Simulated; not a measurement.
# Ga3B2As: from a guess to a relaxed structure, part 2 of 4

The task: take a trial cell of Ga3B2As to zero force and stress.

DFT PBE, scalar-relativistic, plane waves, PAW.

**3. Coarse relaxation**

Edit input.yaml of step 2 so:

```diff
@@ -25 +25,6 @@
   eigenvalues: true
+relax:
+  adjacent_minimum: "off"
+  f_tol: 0.04
+  max_steps: 70
+  cell: { stress_tol: 0.4 }
```

Command:

```
$ dft run input.yaml --threads 1 --pin off --max-ram 2560MiB --backend cpu --events-out ev --progress --plain --runs-dir out
```

The log of the run:

```text
Warning: RAYON_NUM_THREADS=1 ignored (pool sized by the plan → 1); use --threads N
Engine: dft, x86_64-unknown-linux-gnu
Pseudopotentials: kind: paw
Pseudopotential: Ga, paw, valence charge 13, recommended cutoff 420 eV (normal), Ga.paw
Pseudopotential: B, paw, valence charge 3, recommended cutoff 420 eV (normal), B.paw
Pseudopotential: As, paw, valence charge 15, recommended cutoff 420 eV (normal), As.paw
Functional definition: PBE
  parameter kappa = 0.804
  parameter beta = 0.06672455060314922
  exchange = pbe_x(kappa = kappa, mu = beta*pi^2/3)
  correlation = pbe_c(beta = beta)
Crystal: 6 atoms, lattice volume = 96.041 Å³
Basis set: ecut = 420 eV, 1861 PW (Γ), exchange–correlation on 48×48×108 points (8 copies of the dense FFT grid, shifted against one another)
Bands: 36, of which v1, the nominal top of the filled ones, is band 30 counted from 1 (29 counted from 0)
Symmetry: 8 space group operations
Space group: P-4m2 (ITA 115), of the structure as read, at distance tolerance 4.6e-5 Å
k-points: 20 of 72
Non-local potential: Ga, projectors of the file, l = 0: 2, l = 1: 2, l = 2: 3, l = 3: 1
Non-local potential: B, projectors of the file, l = 0: 2, l = 1: 2, l = 2: 1
Non-local potential: As, projectors of the file, l = 0: 2, l = 1: 2, l = 2: 3, l = 3: 1
PAW form: soft (Blöchl's): semilocal exchange-correlation on the pseudo side does not see the compensation charge
PAW one-centre angular grid: Ga, 590 points (default); XC on 64 Gauss nodes
PAW one-centre angular grid: B, 110 points (default); XC on 64 Gauss nodes
PAW one-centre angular grid: As, 590 points (default); XC on 64 Gauss nodes
Initial density: superposition of atomic densities (neutral atoms: chi_scale 0, normalization atom), corrected by the library's trained network
Initial wavefunctions: pseudopotential atomic-orbital guess
Functional: x = pbe(κ = 0.804, μ = 0.2195149727645171), c = pbe(β = 0.06672455060314922)
SCF iter   1: F=—  HF=-16511.281253 eV  |F-HF|=—  |Δ(HF+E_count)|=         —  Δρ=2.53e-3  dr2=5.05e-3  ethr=1.77e-3  ⟨swp⟩=5.3  Hψ=2834  notcnv=0
preconditioner: auto → Kerker (q_TF=auto, 2.523 Å⁻¹)  [metal: Δε(μ)=0.088 eV  Ē_g=13.208 eV  σ=0.100 eV  W_gap=0.43  n_scr=26 (ndim 8)  ℏωp=26.8 eV  f_vac=0.000  D(μ)=2.21/eV (n_scr^D=16)]
SCF iter   2: F=—  HF=-16511.279934 eV  |F-HF|=—  |Δ(HF+E_count)|=   1.32e-3  Δρ=1.42e-3  dr2=1.73e-3  ethr=8.42e-6  ⟨swp⟩=1.5  Hψ=971  notcnv=0
SCF iter   3: F=—  HF=-16511.280177 eV  |F-HF|=—  |Δ(HF+E_count)|=   2.44e-4  Δρ=6.99e-4  dr2=2.93e-4  ethr=2.88e-6  ⟨swp⟩=2.0  Hψ=1198  notcnv=0
SCF iter   4: F=—  HF=-16511.279827 eV  |F-HF|=—  |Δ(HF+E_count)|=   3.50e-4  Δρ=1.68e-4  dr2=4.00e-5  ethr=4.88e-7  ⟨swp⟩=2.0  Hψ=1197  notcnv=0
SCF iter   5: F=—  HF=-16511.279811 eV  |F-HF|=—  |Δ(HF+E_count)|=   1.59e-5  Δρ=6.75e-5  dr2=7.76e-6  ethr=6.66e-8  ⟨swp⟩=2.0  Hψ=1281  notcnv=0
SCF iter   6: F=—  HF=-16511.279810 eV  |F-HF|=—  |Δ(HF+E_count)|=   1.37e-6  Δρ=3.22e-5  dr2=1.14e-6  ethr=1.29e-8  ⟨swp⟩=2.0  Hψ=1291  notcnv=0
SCF iter   7: F=—  HF=-16511.279809 eV  |F-HF|=—  |Δ(HF+E_count)|=   6.16e-7  Δρ=8.77e-6  dr2=2.04e-7  ethr=1.90e-9  ⟨swp⟩=2.0  Hψ=1295  notcnv=0
SCF iter   8: F=-16511.279809 eV  HF=-16511.279809 eV  |F-HF|=1.14e-8  |Δ(HF+E_count)|=   1.51e-8  Δρ=2.67e-6  dr2=1.12e-8  ethr=1.67e-10  ⟨swp⟩=6.3  Hψ=2719  notcnv=0
SCF 1 converged in 8 iterations: F = -16511.279809 eV  dr2 = 1.12e-8
relax step   1: F+E_penalty+E_count = -16511.27980921 eV  Δ(F+E_penalty+E_count) = +0.000e0 eV  max|allowed force component| = 4.243e-1 eV/Å  Δτ_max = 0.0000 Å  P = -3.469 GPa  Ω = 96.041 Å³  (8 SCF iters, dr2 threshold 1.00e-7 eV, accepted)
Crystal: 6 atoms, lattice volume = 91.156 Å³
Basis set: ecut = 420 eV, 1765 PW (Γ), exchange–correlation on 48×48×108 points (8 copies of the dense FFT grid, shifted against one another)
Initial density: handed on by an earlier stage of this run
Initial wavefunctions: those handed on with the density
iter 1 solved again at ethr=1.80e-4 eV; its pass at ethr=3.10e-3 eV (dr2=1.08e-1 eV) is discarded
SCF iter   1: F=—  HF=-16511.539530 eV  |F-HF|=—  |Δ(HF+E_count)|=         —  Δρ=8.05e-3  dr2=1.08e-1  ethr=1.80e-4  ⟨swp⟩=1.8  Hψ=3878  notcnv=0
preconditioner: auto → Kerker (q_TF=auto, 2.545 Å⁻¹)  [metal: Δε(μ)=0.050 eV  Ē_g=13.339 eV  σ=0.100 eV  W_gap=0.28  n_scr=28 (ndim 8)  ℏωp=27.5 eV  f_vac=0.000  D(μ)=3.33/eV (n_scr^D=30)]
SCF iter   2: F=—  HF=-16511.522923 eV  |F-HF|=—  |Δ(HF+E_count)|=   1.66e-2  Δρ=3.92e-3  dr2=2.73e-2  ethr=1.80e-4  ⟨swp⟩=1.4  Hψ=733  notcnv=0
SCF iter   3: F=—  HF=-16511.518979 eV  |F-HF|=—  |Δ(HF+E_count)|=   3.94e-3  Δρ=9.78e-4  dr2=2.45e-3  ethr=4.55e-5  ⟨swp⟩=2.0  Hψ=1314  notcnv=0
SCF iter   4: F=—  HF=-16511.518385 eV  |F-HF|=—  |Δ(HF+E_count)|=   5.94e-4  Δρ=4.90e-4  dr2=5.99e-4  ethr=4.08e-6  ⟨swp⟩=2.0  Hψ=1213  notcnv=0
SCF iter   5: F=—  HF=-16511.518301 eV  |F-HF|=—  |Δ(HF+E_count)|=   8.38e-5  Δρ=1.28e-4  dr2=2.56e-5  ethr=9.98e-7  ⟨swp⟩=2.0  Hψ=1224  notcnv=0
SCF iter   6: F=—  HF=-16511.518285 eV  |F-HF|=—  |Δ(HF+E_count)|=   1.59e-5  Δρ=8.04e-5  dr2=6.87e-6  ethr=4.27e-8  ⟨swp⟩=2.0  Hψ=1318  notcnv=0
SCF iter   7: F=—  HF=-16511.518285 eV  |F-HF|=—  |Δ(HF+E_count)|=   8.56e-7  Δρ=2.14e-5  dr2=7.32e-7  ethr=1.14e-8  ⟨swp⟩=2.0  Hψ=1323  notcnv=0
SCF iter   8: F=-16511.518284 eV  HF=-16511.518284 eV  |F-HF|=4.78e-8  |Δ(HF+E_count)|=   2.05e-7  Δρ=6.39e-6  dr2=6.14e-8  ethr=1.00e-9  ⟨swp⟩=6.4  Hψ=3252  notcnv=0
SCF 2 converged in 8 iterations: F = -16511.518284 eV  dr2 = 6.14e-8
relax step   2: F+E_penalty+E_count = -16511.51828432 eV  Δ(F+E_penalty+E_count) = -2.385e-1 eV  max|allowed force component| = 4.668e-1 eV/Å  Δτ_max = 0.0801 Å  P = -1.243 GPa  Ω = 91.156 Å³  energy of the carried Pulay correction = +2.416e-3 eV  (8 SCF iters, dr2 threshold 6.00e-7 eV, accepted)
Crystal: 6 atoms, lattice volume = 86.517 Å³
Basis set: ecut = 420 eV, 1691 PW (Γ), exchange–correlation on 48×48×108 points (8 copies of the dense FFT grid, shifted against one another)
iter 1 solved again at ethr=7.19e-4 eV; its pass at ethr=3.10e-3 eV (dr2=4.31e-1 eV) is discarded
SCF iter   1: F=—  HF=-16511.760596 eV  |F-HF|=—  |Δ(HF+E_count)|=         —  Δρ=1.27e-2  dr2=4.32e-1  ethr=7.19e-4  ⟨swp⟩=1.8  Hψ=4397  notcnv=0
preconditioner: auto → Kerker (q_TF=auto, 2.567 Å⁻¹)  [metal: Δε(μ)=0.062 eV  Ē_g=13.502 eV  σ=0.100 eV  W_gap=0.33  n_scr=28 (ndim 8)  ℏωp=28.2 eV  f_vac=0.000  D(μ)=2.25/eV (n_scr^D=16)]
SCF iter   2: F=—  HF=-16511.705615 eV  |F-HF|=—  |Δ(HF+E_count)|=   5.50e-2  Δρ=6.83e-3  dr2=1.47e-1  ethr=7.19e-4  ⟨swp⟩=2.3  Hψ=835  notcnv=0
SCF iter   3: F=—  HF=-16511.683532 eV  |F-HF|=—  |Δ(HF+E_count)|=   2.21e-2  Δρ=1.65e-3  dr2=8.83e-3  ethr=2.45e-4  ⟨swp⟩=2.4  Hψ=1373  notcnv=0
SCF iter   4: F=—  HF=-16511.681150 eV  |F-HF|=—  |Δ(HF+E_count)|=   2.38e-3  Δρ=8.69e-4  dr2=1.54e-3  ethr=1.47e-5  ⟨swp⟩=2.0  Hψ=1361  notcnv=0
SCF iter   5: F=—  HF=-16511.680760 eV  |F-HF|=—  |Δ(HF+E_count)|=   3.90e-4  Δρ=3.41e-4  dr2=2.11e-4  ethr=2.57e-6  ⟨swp⟩=2.0  Hψ=1112  notcnv=0
SCF iter   6: F=—  HF=-16511.680701 eV  |F-HF|=—  |Δ(HF+E_count)|=   5.89e-5  Δρ=1.59e-4  dr2=3.90e-5  ethr=3.52e-7  ⟨swp⟩=2.0  Hψ=1295  notcnv=0
SCF iter   7: F=—  HF=-16511.680691 eV  |F-HF|=—  |Δ(HF+E_count)|=   9.57e-6  Δρ=6.92e-5  dr2=4.44e-6  ethr=6.50e-8  ⟨swp⟩=2.0  Hψ=1213  notcnv=0
SCF iter   8: F=—  HF=-16511.680690 eV  |F-HF|=—  |Δ(HF+E_count)|=   8.02e-7  Δρ=2.32e-5  dr2=6.45e-7  ethr=7.40e-9  ⟨swp⟩=2.0  Hψ=1313  notcnv=0
SCF iter   9: F=-16511.680690 eV  HF=-16511.680690 eV  |F-HF|=2.18e-7  |Δ(HF+E_count)|=   2.44e-7  Δρ=1.09e-5  dr2=1.29e-7  ethr=1.00e-9  ⟨swp⟩=8.8  Hψ=3816  notcnv=0
SCF 3 converged in 9 iterations: F = -16511.680690 eV  dr2 = 1.29e-7
relax step   3: F+E_penalty+E_count = -16511.68068993 eV  Δ(F+E_penalty+E_count) = -1.624e-1 eV  max|allowed force component| = 2.125e-1 eV/Å  Δτ_max = 0.1698 Å  P = +2.151 GPa  Ω = 86.517 Å³  energy of the carried Pulay correction = +4.831e-3 eV  (9 SCF iters, dr2 threshold 6.00e-7 eV, accepted)
Crystal: 6 atoms, lattice volume = 88.533 Å³
Basis set: ecut = 420 eV, 1715 PW (Γ), exchange–correlation on 48×48×108 points (8 copies of the dense FFT grid, shifted against one another)
iter 1 solved again at ethr=6.90e-5 eV; its pass at ethr=3.10e-3 eV (dr2=4.14e-2 eV) is discarded
SCF iter   1: F=—  HF=-16511.699258 eV  |F-HF|=—  |Δ(HF+E_count)|=         —  Δρ=4.24e-3  dr2=4.17e-2  ethr=6.90e-5  ⟨swp⟩=2.0  Hψ=3902  notcnv=0
preconditioner: auto → Kerker (q_TF=auto, 2.557 Å⁻¹)  [metal: Δε(μ)=0.082 eV  Ē_g=13.459 eV  σ=0.100 eV  W_gap=0.40  n_scr=28 (ndim 8)  ℏωp=27.9 eV  f_vac=0.000  D(μ)=2.48/eV (n_scr^D=16)]
SCF iter   2: F=—  HF=-16511.693485 eV  |F-HF|=—  |Δ(HF+E_count)|=   5.77e-3  Δρ=2.11e-3  dr2=1.25e-2  ethr=6.90e-5  ⟨swp⟩=1.6  Hψ=745  notcnv=0
SCF iter   3: F=—  HF=-16511.691691 eV  |F-HF|=—  |Δ(HF+E_count)|=   1.79e-3  Δρ=6.15e-4  dr2=9.51e-4  ethr=2.08e-5  ⟨swp⟩=2.0  Hψ=1315  notcnv=0
SCF iter   4: F=—  HF=-16511.691335 eV  |F-HF|=—  |Δ(HF+E_count)|=   3.56e-4  Δρ=3.13e-4  dr2=2.80e-4  ethr=1.58e-6  ⟨swp⟩=2.0  Hψ=1207  notcnv=0
SCF iter   5: F=—  HF=-16511.691287 eV  |F-HF|=—  |Δ(HF+E_count)|=   4.84e-5  Δρ=1.01e-4  dr2=1.36e-5  ethr=4.67e-7  ⟨swp⟩=2.0  Hψ=1313  notcnv=0
SCF iter   6: F=—  HF=-16511.691278 eV  |F-HF|=—  |Δ(HF+E_count)|=   9.02e-6  Δρ=7.48e-5  dr2=6.72e-6  ethr=2.27e-8  ⟨swp⟩=2.0  Hψ=1324  notcnv=0
SCF iter   7: F=—  HF=-16511.691276 eV  |F-HF|=—  |Δ(HF+E_count)|=   1.38e-6  Δρ=2.14e-5  dr2=4.86e-7  ethr=1.00e-9  ⟨swp⟩=5.8  Hψ=4296  notcnv=0
SCF iter   8: F=-16511.691276 eV  HF=-16511.691276 eV  |F-HF|=8.18e-8  |Δ(HF+E_count)|=   2.46e-7  Δρ=6.47e-6  dr2=3.87e-8  ethr=8.11e-10  ⟨swp⟩=5.1  Hψ=3171  notcnv=0
SCF 4 converged in 8 iterations: F = -16511.691276 eV  dr2 = 3.87e-8
relax step   4: F+E_penalty+E_count = -16511.69127606 eV  Δ(F+E_penalty+E_count) = -1.059e-2 eV  max|allowed force component| = 1.955e-1 eV/Å  Δτ_max = 0.0334 Å  P = +0.017 GPa  Ω = 88.533 Å³  energy of the carried Pulay correction = +3.767e-3 eV  (8 SCF iters, dr2 threshold 6.00e-7 eV, accepted)
Crystal: 6 atoms, lattice volume = 88.688 Å³
Basis set: ecut = 420 eV, 1699 PW (Γ), exchange–correlation on 48×48×108 points (8 copies of the dense FFT grid, shifted against one another)
iter 1 solved again at ethr=1.18e-5 eV; its pass at ethr=3.10e-3 eV (dr2=7.10e-3 eV) is discarded
SCF iter   1: F=—  HF=-16511.700939 eV  |F-HF|=—  |Δ(HF+E_count)|=         —  Δρ=2.26e-3  dr2=7.46e-3  ethr=1.18e-5  ⟨swp⟩=2.0  Hψ=3569  notcnv=0
preconditioner: auto → Kerker (q_TF=auto, 2.556 Å⁻¹)  [metal: Δε(μ)=0.034 eV  Ē_g=13.409 eV  σ=0.100 eV  W_gap=0.19  n_scr=28 (ndim 8)  ℏωp=27.9 eV  f_vac=0.000  D(μ)=2.29/eV (n_scr^D=16)]
SCF iter   2: F=—  HF=-16511.700126 eV  |F-HF|=—  |Δ(HF+E_count)|=   8.12e-4  Δρ=1.40e-3  dr2=3.52e-3  ethr=1.18e-5  ⟨swp⟩=1.0  Hψ=720  notcnv=0
SCF iter   3: F=—  HF=-16511.699482 eV  |F-HF|=—  |Δ(HF+E_count)|=   6.45e-4  Δρ=2.28e-4  dr2=2.77e-5  ethr=5.87e-6  ⟨swp⟩=2.0  Hψ=890  notcnv=0
SCF iter   4: F=—  HF=-16511.699459 eV  |F-HF|=—  |Δ(HF+E_count)|=   2.26e-5  Δρ=1.57e-4  dr2=1.72e-5  ethr=4.62e-8  ⟨swp⟩=3.0  Hψ=1518  notcnv=0
SCF iter   5: F=—  HF=-16511.699456 eV  |F-HF|=—  |Δ(HF+E_count)|=   3.08e-6  Δρ=5.04e-5  dr2=3.12e-6  ethr=2.87e-8  ⟨swp⟩=2.4  Hψ=1302  notcnv=0
SCF iter   6: F=—  HF=-16511.699455 eV  |F-HF|=—  |Δ(HF+E_count)|=   8.55e-7  Δρ=1.94e-5  dr2=1.57e-6  ethr=1.00e-9  ⟨swp⟩=7.5  Hψ=3826  notcnv=0
SCF iter   7: F=-16511.699455 eV  HF=-16511.699455 eV  |F-HF|=1.16e-7  |Δ(HF+E_count)|=   2.35e-7  Δρ=9.32e-6  dr2=1.89e-7  ethr=1.00e-9  ⟨swp⟩=4.0  Hψ=3021  notcnv=0
SCF 5 converged in 7 iterations: F = -16511.699455 eV  dr2 = 1.89e-7
relax step   5: F+E_penalty+E_count = -16511.69945479 eV  Δ(F+E_penalty+E_count) = -8.179e-3 eV  max|allowed force component| = 5.191e-2 eV/Å  Δτ_max = 0.0579 Å  P = -0.094 GPa  Ω = 88.688 Å³  energy of the carried Pulay correction = +3.686e-3 eV  (7 SCF iters, dr2 threshold 6.00e-7 eV, accepted)
Crystal: 6 atoms, lattice volume = 88.597 Å³
iter 1 solved again at ethr=5.54e-7 eV; its pass at ethr=3.10e-3 eV (dr2=3.32e-4 eV) is discarded
SCF iter   1: F=—  HF=-16511.700539 eV  |F-HF|=—  |Δ(HF+E_count)|=         —  Δρ=6.87e-4  dr2=3.34e-4  ethr=5.54e-7  ⟨swp⟩=2.6  Hψ=3485  notcnv=0
preconditioner: auto → Kerker (q_TF=auto, 2.557 Å⁻¹)  [metal: Δε(μ)=0.068 eV  Ē_g=13.417 eV  σ=0.100 eV  W_gap=0.36  n_scr=28 (ndim 8)  ℏωp=27.9 eV  f_vac=0.000  D(μ)=2.29/eV (n_scr^D=16)]
SCF iter   2: F=—  HF=-16511.700505 eV  |F-HF|=—  |Δ(HF+E_count)|=   3.41e-5  Δρ=4.01e-4  dr2=1.56e-4  ethr=5.54e-7  ⟨swp⟩=1.0  Hψ=720  notcnv=0
SCF iter   3: F=—  HF=-16511.700459 eV  |F-HF|=—  |Δ(HF+E_count)|=   4.54e-5  Δρ=6.71e-5  dr2=2.84e-6  ethr=2.60e-7  ⟨swp⟩=2.0  Hψ=895  notcnv=0
SCF iter   4: F=—  HF=-16511.700460 eV  |F-HF|=—  |Δ(HF+E_count)|=   6.36e-7  Δρ=3.07e-5  dr2=9.61e-7  ethr=4.73e-9  ⟨swp⟩=2.0  Hψ=1329  notcnv=0
SCF iter   5: F=-16511.700459 eV  HF=-16511.700459 eV  |F-HF|=7.66e-8  |Δ(HF+E_count)|=   8.36e-7  Δρ=9.60e-6  dr2=1.39e-7  ethr=2.81e-10  ⟨swp⟩=4.5  Hψ=3783  notcnv=0
SCF 6 converged in 5 iterations: F = -16511.700459 eV  dr2 = 1.39e-7
relax step   6: F+E_penalty+E_count = -16511.70045912 eV  Δ(F+E_penalty+E_count) = -1.004e-3 eV  max|allowed force component| = 6.527e-3 eV/Å  Δτ_max = 0.0143 Å  P = -0.024 GPa  Ω = 88.597 Å³  energy of the carried Pulay correction = +3.734e-3 eV  (5 SCF iters, dr2 threshold 1.68e-7 eV, accepted)
Basis set: ecut = 420 eV, 1715 PW (Γ), exchange–correlation on 48×48×96 points (8 copies of the dense FFT grid, shifted against one another)
Initial wavefunctions: pseudopotential atomic-orbital guess (no wavefunctions were taken with the density)
iter 1 solved again at ethr=3.09e-8 eV; its pass at ethr=3.10e-3 eV (dr2=1.86e-5 eV) is discarded
SCF iter   1: F=—  HF=-16511.697721 eV  |F-HF|=—  |Δ(HF+E_count)|=         —  Δρ=1.56e-4  dr2=3.94e-6  ethr=3.09e-8  ⟨swp⟩=2.8  Hψ=4441  notcnv=0
preconditioner: auto → Kerker (q_TF=auto, 2.557 Å⁻¹)  [metal: Δε(μ)=0.066 eV  Ē_g=13.419 eV  σ=0.100 eV  W_gap=0.35  n_scr=28 (ndim 8)  ℏωp=27.9 eV  f_vac=0.000  D(μ)=2.29/eV (n_scr^D=16)]
SCF iter   2: F=—  HF=-16511.697738 eV  |F-HF|=—  |Δ(HF+E_count)|=   1.75e-5  Δρ=1.23e-4  dr2=4.91e-6  ethr=6.56e-9  ⟨swp⟩=2.0  Hψ=1316  notcnv=0
SCF iter   3: F=—  HF=-16511.697747 eV  |F-HF|=—  |Δ(HF+E_count)|=   9.22e-6  Δρ=3.69e-5  dr2=4.45e-7  ethr=6.56e-9  ⟨swp⟩=2.0  Hψ=1167  notcnv=0
SCF iter   4: F=—  HF=-16511.697748 eV  |F-HF|=—  |Δ(HF+E_count)|=   5.06e-7  Δρ=6.00e-6  dr2=2.97e-8  ethr=7.42e-10  ⟨swp⟩=2.0  Hψ=1223  notcnv=0
SCF iter   5: F=—  HF=-16511.697748 eV  |F-HF|=—  |Δ(HF+E_count)|=   5.96e-8  Δρ=2.37e-6  dr2=4.43e-9  ethr=4.94e-11  ⟨swp⟩=2.0  Hψ=1326  notcnv=0
SCF iter   6: F=-16511.697748 eV  HF=-16511.697748 eV  |F-HF|=7.20e-10  |Δ(HF+E_count)|=   1.32e-9  Δρ=1.04e-6  dr2=8.99e-10  ethr=6.40e-12  ⟨swp⟩=4.4  Hψ=2630  notcnv=0
SCF 7 converged in 6 iterations: F = -16511.697748 eV  dr2 = 8.99e-10
relax step   7: F+E_penalty+E_count = -16511.69774794 eV  Δ(F+E_penalty+E_count) = +2.711e-3 eV  max|allowed force component| = 6.335e-3 eV/Å  Δτ_max = 0.0000 Å  P = -0.037 GPa  Ω = 88.597 Å³  stress off target by 4.63e-2 GPa  SCF on the basis re-selected at this cell (its energy is not comparable with the rows above)  (6 SCF iters)
basis re-selected at this cell: Δ(F+E_penalty+E_count) = +2.711e-3 eV, ΔP = -0.013 GPa vs the last step (what re-selecting the basis moved, of the pressure what is left beyond the Pulay correction that the steps carried, after the strain that the cell walked since its last selection, with what the two solves' SCF thresholds leave and, on support functions, any second-order correction that the steps lacked; it is no measure of the basis error at this ecutwfc). The dense FFT grid was sized anew with the basis: this SCF ran on 24×24×48 points, the steps before it on 24×24×54, so part of this shift can come from that change (see relax.cell in the input reference). This SCF's stress stands 4.63e-2 GPa from its target on what of the cell is left free (relax.cell.stress_tol is 4.00e-1 GPa) and its largest allowed force component is 6.34e-3 eV/Å (relax.f_tol is 4.00e-2 eV/Å): within both
SCF converged after 6 iterations
Free energy (F): -16511.697748 eV
Harris-Foulkes:  -16511.697748 eV  (|F-HF|=7.20e-10)
Internal energy: -16511.686308 eV  (E = F + TS)
E sigma→0 (E₀):  -16511.692028 eV
Entropy (-TS):   -0.011440 eV (-1.907 meV/atom)
Fermi energy:    10.532637 eV
--- Per-component energies (eV) ---
  E_band       = -279.246440
  E_kinetic    = 529.576875
  E_local      = -7286.457351  (includes V_loc(G=0)·N_el)
  E_nonlocal   = 628.190099
  E_hartree    = 3587.030064
  E_xc         = -347.031487
  E_vxc        = -324.431158  (∫ρ·V_xc dr)
  E_paw        = -7954.566472  (= ΣΔE_a)
  E_vpaw       = -1000.185295  (= ΣTr[D̂ρ^β])
  E_aug_tail   = -0.000345  (compensation charges beyond the density's cutoff)
  E_ewald      = -5668.427690
  E_smearing   = -0.011440  (= −TS)
  E_closure    = 0.000000  (closes the sum)
  Σ components = -16511.697748   (vs F -16511.697748, Δ=0.00e0)
--- Forces (eV/Å), atoms counted from 1 ---
  atom   1  Ga     0.00000000    -0.00000000     0.00633546
  atom   2  Ga     0.00000000    -0.00000000    -0.00633546
  atom   3  Ga     0.00000000    -0.00000000     0.00000000
  atom   4  B      0.00000000    -0.00000000    -0.00527595
  atom   5  B      0.00000000    -0.00000000     0.00527595
  atom   6  As    -0.00000000     0.00000000     0.00000000
  max |Σ_I F_I| component: 3.37e-16 eV/Å
--- Stress (GPa, compression-positive) ---
       -0.032321      -0.000000      -0.000000
       -0.000000      -0.032321      -0.000000
       -0.000000      -0.000000      -0.046327
  P = ⅓ Tr σ = -0.0370 GPa (-0.370 kbar)
--- Band table (eV; the first three rows and the last of 20) ---
  k-point 0: bands = ["-25.6668", "-25.6426", "-25.6426", "-25.6208", "-25.6117", "-4.8420", "-4.6666", "-4.6387", "-4.5760", "-4.5760", "-4.3156", "-4.2329", "-4.1927", "-4.1927", "-4.1881", "-4.1594", "-4.1392", "-4.0954", "-4.0954", "-4.0895", "-3.2579", "0.1536", "1.5528", "7.7461", "7.7461", "8.1849", "8.6103", "9.9577", "10.1467", "10.5721", "10.5721", "11.2938", "11.2938", "12.5363", "12.6501", "14.5651"]
  k-point 1: bands = ["-25.6668", "-25.6426", "-25.6426", "-25.6208", "-25.6117", "-4.8397", "-4.6654", "-4.6387", "-4.5760", "-4.5760", "-4.3193", "-4.2350", "-4.1884", "-4.1884", "-4.1883", "-4.1456", "-4.1374", "-4.1000", "-4.1000", "-4.0894", "-3.1776", "-0.6763", "3.8651", "4.8029", "7.9434", "7.9434", "9.1065", "9.6029", "9.6029", "9.7861", "11.3691", "12.3992", "12.3992", "12.8673", "13.3502", "15.7611"]
  k-point 2: bands = ["-25.6662", "-25.6430", "-25.6425", "-25.6210", "-25.6104", "-4.7797", "-4.6584", "-4.6529", "-4.5879", "-4.5754", "-4.2996", "-4.2235", "-4.2041", "-4.1984", "-4.1869", "-4.1702", "-4.1380", "-4.1021", "-4.0918", "-4.0872", "-3.0209", "0.4430", "1.8690", "5.1589", "7.5288", "8.1064", "8.7214", "9.4580", "9.5359", "10.8983", "11.0241", "11.5316", "12.0300", "13.2921", "13.9010", "15.3523"]
  k-point 19: bands = ["-25.6629", "-25.6441", "-25.6441", "-25.6247", "-25.6017", "-4.9543", "-4.6109", "-4.6109", "-4.5877", "-4.5420", "-4.2811", "-4.2811", "-4.2378", "-4.2358", "-4.1389", "-4.1389", "-4.1105", "-4.1041", "-4.0896", "-4.0896", "0.3396", "3.6368", "3.6368", "4.5922", "4.5922", "4.8336", "5.4576", "5.8467", "9.2195", "9.2995", "9.2995", "10.1247", "10.2727", "10.2727", "10.4905", "12.8804"]
--- Relaxed structure (6 steps of the walk, 6 accepted, 1 SCFs on fresh bases) ---
  F+E_penalty+E_count = -16511.69774794 eV   max|allowed force component| = 6.335e-3 eV/Å   (the final SCF, on the basis selected at the relaxed cell)
  cell:  # Å, volume = 88.5965 Å³
    - [3.5358875884535768, -3.700293381808205e-35, 3.200753775264097e-33]
    - [-3.700293381808205e-35, 3.5358875884535768, 0.0]
    - [7.051561086693262e-33, 0.0, 7.086302438497643]
  atoms:
    - { symbol: Ga, position: [2.957014479473848e-34, 0.49999999999999994, 0.37521836343348386] }
    - { symbol: Ga, position: [0.49999999999999994, -1.3039255297679072e-68, 0.6247816365665162] }
    - { symbol: Ga, position: [0.49999999999999994, 0.49999999999999994, -6.711886336707726e-19] }
    - { symbol: B, position: [2.5294943137667833e-34, 0.49999999999999994, 0.6958293798276767] }
    - { symbol: B, position: [0.49999999999999994, -6.34807129139757e-69, 0.30417062017232305] }
    - { symbol: As, position: [-2.036421055984641e-34, -2.4337010550067544e-85, -6.711886336707727e-19] }
```

Run time: 49 s. Hardware: 1 thread of Intel Xeon at 2.70GHz, shared host; peak memory 0.4 GiB.

Step by step:

```
step  energy from step 1 (eV/cell)  largest force component (eV/Å)  pressure (GPa)  volume (Å³)
   1                        0.0000                          0.4243           -3.47        96.04
   2                       -0.2385                          0.4668           -1.24        91.16
   3                       -0.4009                          0.2125            2.15        86.52
   4                       -0.4115                          0.1955            0.02        88.53
   5                       -0.4196                          0.0519           -0.09        88.69
   6                       -0.4207                          0.0065           -0.02        88.60
   7                       -0.4179                          0.0063           -0.04        88.60
```

Step 1 is the start. Step 7 repeats the geometry before it on a plane-wave basis chosen anew for that cell, so its energy need not be comparable with the rows above.

|  | before | after | change |
| --- | --- | --- | --- |
| a (Å) | 3.519 | 3.536 | +0.5 % |
| b (Å) | 3.519 | 3.536 | +0.5 % |
| c (Å) | 7.754 | 7.086 | -8.6 % |
| volume (Å³/atom) | 16.01 | 14.77 | -7.8 % |
| shortest distance (Å) | 2.489 | 2.272 | -8.7 % |
| space group (0.01 Å) | P-4m2 | P-4m2 | same |

Forces and stress were held to the start's 8 operations: a distortion of lower symmetry was not tested.

(Continued in part 3 of 4.)
